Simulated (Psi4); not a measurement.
# AlCNClOF (SMILES O=C=[N][Al]([F])[Cl]) at TPSSh/cc-pVDZ

Aim: the vertical singlet–triplet gap of AlCNClOF at TPSSh/cc-pVDZ, from 2 runs. 

Program for the calculation: Psi4 1.11.

1 further run of the same task is left out (set aside as unsound or not needed). Runs told in other sessions of the task aren't counted.

### Step 1. The molecule

The species is AlCNClOF (6 atoms), meant as a singlet with charge 0. As SMILES, `O=C=[N][Al]([F])[Cl]`. The coordinates come from a PBE0-D4/def2-TZVP relaxation. This is one conformer, not always the lowest.

Bond lengths: O1–C2 1.162 Å, C2–N3 1.197 Å, N3–Al4 1.741 Å, Al4–F5 1.632 Å, Al4–Cl6 2.064 Å. Angles: O1–C2–N3 179.5°, C2–N3–Al4 174.7°, N3–Al4–F5 119.2°, N3–Al4–Cl6 121.4°, F5–Al4–Cl6 119.4°.

### Step 2. Energy and gradient at TPSSh/cc-pVDZ

calclfno.py

```python
import psi4

psi4.set_memory('2200 MB')
psi4.set_num_threads(1)
psi4.set_output_file('output.dat', False)

molecule = psi4.geometry("""
0 1
O     -1.726000    -0.301300     2.353900
C     -1.034500    -0.244700     1.421600
N     -0.321400    -0.196300     0.461800
Al     0.694800     0.033100    -0.933400
F      1.379200    -1.268200    -1.642400
Cl     1.050000     1.913400    -1.707800
units angstrom
symmetry c1
""")

psi4.set_options({
    'basis': 'cc-pVDZ',
    'puream': True,
    'e_convergence': 1e-09,
    'd_convergence': 1e-08,
    'scf_type': 'pk',
    'dft_radial_points': 99,
    'dft_spherical_points': 590,
})

E, wfn = psi4.gradient('tpssh', return_wfn=True)
psi4.oeprop(wfn, 'MAYER_INDICES', 'QUADRUPOLE', 'WIBERG_LOWDIN_INDICES')
print('gradient / Eh bohr^-1')
print(E.np.round(6))
print(f'energy = {wfn.energy():.10f} Eh')
```

Command:

```
python calclfno.py
```

output.dat:

```text
[...]
  Running in c1 symmetry.
[...]
  Nuclear repulsion =  298.716656571062970
[...]
  Multiplicity = 1
[...]
  Nalpha       = 30
  Nbeta        = 30
[...]
    Number of basis functions: 92
[...]
   @RKS iter   1:  -970.47182807621482   -3.08491e-01   9.71806e-03 DIIS/ADIIS
[...]
   @RKS iter  12:  -970.79174937981725   -3.84262e-11   8.12258e-09 DIIS
[...]
    Orbital Energies [Eh]
    ---------------------
    Doubly Occupied:
       1A   -101.396815     2A    -56.017728     3A    -24.606498
       4A    -19.125498     5A    -14.285417     6A    -10.270643
       7A     -9.390076     8A     -7.135076     9A     -7.130473
      10A     -7.129567    11A     -4.171314    12A     -2.717944
      13A     -2.714177    14A     -2.713176    15A     -1.147841
      16A     -1.097302    17A     -0.920645    18A     -0.814517
      19A     -0.561277    20A     -0.489787    21A     -0.455281
      22A     -0.455120    23A     -0.448598    24A     -0.410513
      25A     -0.403810    26A     -0.386901    27A     -0.341428
      28A     -0.335826    29A     -0.307022    30A     -0.300326
[...]
  @RKS Final Energy:  -970.79174937981725
   => Energetics <=
    Nuclear Repulsion Energy =            298.7166565710629698
    One-Electron Energy =               -1935.2872596834899923
    Two-Electron Energy =                 736.6850414519425385
    DFT Exchange-Correlation Energy =     -70.9061877193327348
    Empirical Dispersion Energy =           0.0000000000000000
    VV10 Nonlocal Energy =                  0.0000000000000000
    Total Energy =                       -970.7917493798172472
[...]
  -Total Gradient:
     Atom            X                  Y                   Z
    ------   -----------------  -----------------  -----------------
       1        0.016146177692     0.001472357221    -0.021797394595
       2        0.001398111176    -0.000385702214    -0.001803357038
       3       -0.009128856766     0.000866240200     0.012028195022
       4        0.008212574976    -0.015730371774    -0.008459705021
       5       -0.014114695487     0.026557765016     0.014649570574
       6       -0.002549371458    -0.012753396716     0.005426940982
[...]
 Multipole Moments:
 ------------------------------------------------------------------------------------
     Multipole            Electronic (a.u.)      Nuclear  (a.u.)        Total (a.u.)
 ------------------------------------------------------------------------------------
 L = 1.  Multiply by 2.5417464519 to convert [e a0] to [Debye]
 Dipole X            :          2.1088206           -2.0728114            0.0360093
 Dipole Y            :         -0.0242057            0.1651548            0.1409491
 Dipole Z            :         -2.8136363            2.7443706           -0.0692657
 Magnitude           :                                                    0.1611244
 L = 2.  Multiply by 1.3450342976 to convert [e a0^2] to [Debye ang]
 Quadrupole XX       :       -277.6733892          243.9070288          -33.7663604
 Quadrupole XY       :        -71.5029172           72.1579467            0.6550295
[...]
```

Standard output:

```text
gradient / Eh bohr^-1
[[ 0.016146  0.001472 -0.021797]
 [ 0.001398 -0.000386 -0.001803]
 [-0.009129  0.000866  0.012028]
 [ 0.008213 -0.01573  -0.00846 ]
 [-0.014115  0.026558  0.01465 ]
 [-0.002549 -0.012753  0.005427]]
energy = -970.7917493798 Eh
```

Wall time 1.7 min (1 thread of Intel Xeon Platinum 8259CL at 2.50GHz (Skylake/Cascade Lake), shared host); peak memory 1.3 GiB.

### Step 3. The triplet, same level

calclfno.json

```json
{
 "schema_name": "qcschema_input",
 "schema_version": 1,
 "molecule": {
  "schema_name": "qcschema_molecule",
  "schema_version": 2,
  "symbols": ["O", "C", "N", "Al", "F", "Cl"],
  "geometry": [-3.26166729, -0.56937448, 4.44822632, -1.95492168, -0.46241598, 2.68643466, -0.60735798, -0.37095324, 0.87267552, 1.31298171, 0.06254993, -1.76387036, 2.60631027, -2.39655067, -3.10368619, 1.98421243, 3.61580197, -3.22727428],
  "molecular_charge": 0,
  "molecular_multiplicity": 3,
  "fix_symmetry": "c1"
 },
 "driver": "gradient",
 "model": {
  "method": "tpssh",
  "basis": "cc-pVDZ"
 },
 "keywords": {
  "reference": "uks",
  "puream": true,
  "e_convergence": 1e-09,
  "d_convergence": 1e-08,
  "scf_type": "pk",
  "dft_radial_points": 99,
  "dft_spherical_points": 590,
  "maxiter": 100,
  "scf_properties": ["MULLIKEN_CHARGES", "LOWDIN_CHARGES", "QUADRUPOLE"]
 }
}
```

Command:

```
psi4 --qcschema calclfno.json -n 1 --memory 2200MB
```

stdout:

```text
[...]
  Running in c1 symmetry.
[...]
  Nuclear repulsion =  298.716656658185627
[...]
  Multiplicity = 3
[...]
  Nalpha       = 31
  Nbeta        = 29
[...]
    Number of basis functions: 92
[...]
   @UKS iter   1:  -969.99770549833715    1.65632e-01   1.07060e-02 ADIIS/DIIS
[...]
   @UKS iter  25:  -970.56764554184122    0.00000e+00   4.76717e-09 DIIS
[...]
   @S^2 Observed:                2.012100662E+00
[...]
    Orbital Energies [Eh]
    ---------------------
    Alpha Occupied:
       1A   -101.400632     2A    -55.969137     3A    -24.582702
       4A    -19.193700     5A    -14.375659     6A    -10.280200
       7A     -9.393424     8A     -7.138137     9A     -7.135665
      10A     -7.132384    11A     -4.128977    12A     -2.673249
      13A     -2.672888    14A     -2.672651    15A     -1.158044
      16A     -1.124841    17A     -0.990764    18A     -0.816658
      19A     -0.607034    20A     -0.543415    21A     -0.524761
      22A     -0.509348    23A     -0.432385    24A     -0.410493
      25A     -0.385696    26A     -0.385420    27A     -0.375424
      28A     -0.364618    29A     -0.339765    30A     -0.336797
      31A     -0.094361
[...]
  @UKS Final Energy:  -970.56764554184122
   => Energetics <=
    Nuclear Repulsion Energy =            298.7166566581856273
    One-Electron Energy =               -1934.7101688368597934
    Two-Electron Energy =                 736.2900926730840183
    DFT Exchange-Correlation Energy =     -70.8642260362511394
    Empirical Dispersion Energy =           0.0000000000000000
    VV10 Nonlocal Energy =                  0.0000000000000000
    Total Energy =                       -970.5676455418412161
  UHF NO Occupations:
  HONO-2 :   29  A 1.9961604
  HONO-1 :   30  A 1.0000000
[...]
 Multipole Moments:
 ------------------------------------------------------------------------------------
     Multipole            Electronic (a.u.)      Nuclear  (a.u.)        Total (a.u.)
 ------------------------------------------------------------------------------------
 L = 1.  Multiply by 2.5417464519 to convert [e a0] to [Debye]
 Dipole X            :          1.4425150           -2.0728114           -0.6302963
 Dipole Y            :          0.0270728            0.1651548            0.1922277
 Dipole Z            :         -1.9359280            2.7443706            0.8084425
 Magnitude           :                                                    1.0429786
 L = 2.  Multiply by 1.3450342976 to convert [e a0^2] to [Debye ang]
 Quadrupole XX       :       -278.2863190          243.9070286          -34.3792905
 Quadrupole XY       :        -70.8468805           72.1579467            1.3110661
[...]
  Mulliken Charges: (a.u.)
   Center  Symbol    Alpha    Beta     Spin     Total
       1     O     4.25192  3.80911  0.44281 -0.06103
       2     C     2.97770  2.77796  0.19973  0.24434
       3     N     3.83882  3.30335  0.53548 -0.14217
       4    AL     6.58784  5.97954  0.60830  0.43262
       5     F     4.70064  4.65934  0.04130 -0.35999
       6    CL     8.64308  8.47070  0.17238 -0.11378
   Total alpha = 31.00000, Total beta = 29.00000, Total charge = -0.00000
  Lowdin Charges: (a.u.)
   Center  Symbol    Alpha    Beta     Spin     Total
[...]
  -Total Gradient:
     Atom            X                  Y                   Z
    ------   -----------------  -----------------  -----------------
       1        0.051586974589     0.004253408995    -0.069635521298
       2       -0.001812304150     0.000623628188     0.002418292248
       3       -0.023192438661    -0.003438682083     0.031578826324
       4       -0.007274807573    -0.010631450619     0.011091394718
       5       -0.017431665139     0.037241439450     0.017497738474
       6       -0.001913130531    -0.028026789399     0.007096112481
[...]
```

The result, in JSON:

```text
{
 "driver": "gradient",
 "model": {
  "method": "tpssh",
  "basis": "cc-pVDZ"
 },
 "success": true,
 "return_result": [0.051586974588665624, 0.00425340899454648, -0.06963552129754702, -0.001812304149885785, 0.0006236281882763348, 0.002418292247925502, -0.023192438660778636, -0.0034386820827318073, 0.03157882632366682, -0.007274807572777153, -0.010631450619276589, 0.011091394717977127, -0.01743166513872274, 0.037241439449784655, 0.01749773847419027, -0.0019131305308087154, -0.02802678939864167, 0.007096112480735356],
 "properties": {
  "calcinfo_nbasis": 92,
  "calcinfo_nmo": 92,
  "calcinfo_nalpha": 31,
  "calcinfo_nbeta": 29,
  "calcinfo_natom": 6,
  "nuclear_repulsion_energy": 298.7166566581856,
  "return_energy": -970.5676455418412,
  "return_gradient": [0.051586974588665624, 0.00425340899454648, -0.06963552129754702, -0.001812304149885785, 0.0006236281882763348, 0.002418292247925502, -0.023192438660778636, -0.0034386820827318073, 0.03157882632366682, -0.007274807572777153, -0.010631450619276589, 0.011091394717977127, -0.01743166513872274, 0.037241439449784655, 0.01749773847419027, -0.0019131305308087154, -0.02802678939864167, 0.007096112480735356],
  "scf_one_electron_energy": -1934.7101688368598,
  "scf_two_electron_energy": 736.290092673084,
  "scf_xc_energy": -70.86422603625114,
  "scf_dipole_moment": [-0.630296347999145, 0.19222765142732867, 0.8084425286944996],
  "scf_total_energy": -970.5676455418412,
  "scf_total_gradient": [0.051586974588665624, 0.00425340899454648, -0.06963552129754702, -0.001812304149885785, 0.0006236281882763348, 0.002418292247925502, -0.023192438660778636, -0.0034386820827318073, 0.03157882632366682, -0.007274807572777153, -0.010631450619276589, 0.011091394717977127, -0.01743166513872274, 0.037241439449784655, 0.01749773847419027, -0.0019131305308087154, -0.02802678939864167, 0.007096112480735356],
  "scf_iterations": 25
 }
}
```

Wall time 3.1 min (1 thread of Intel Xeon Platinum 8259CL at 2.50GHz (Skylake/Cascade Lake), shared host); peak memory 1.3 GiB.

### Step 4. Outcome

At TPSSh/cc-pVDZ:

| quantity | value |
| --- | --- |
| singlet: total energy | -970.79175 Eh |
| singlet: dipole moment | 0.41 D |
| singlet: HOMO energy | -8.17 eV |
| singlet: LUMO energy | -1.36 eV |
| singlet: HOMO–LUMO gap | 6.81 eV |
| singlet: largest force on an atom | 1.720 eV/Å |
| triplet: total energy | -970.56765 Eh |
| triplet: dipole moment | 2.65 D |
| triplet: HOMO energy (highest over α and β) | -2.57 eV |
| triplet: ⟨S²⟩ | 2.012 |
| triplet: largest force on an atom | 4.462 eV/Å |
| vertical energy of the triplet above the singlet | 6.098 eV |

**Reading.** At this shape the triplet lies 6.10 eV (141 kcal/mol) above the singlet. The largest force (singlet) is 1.72 eV/Å: the shape isn't a stationary point for this species at this level.
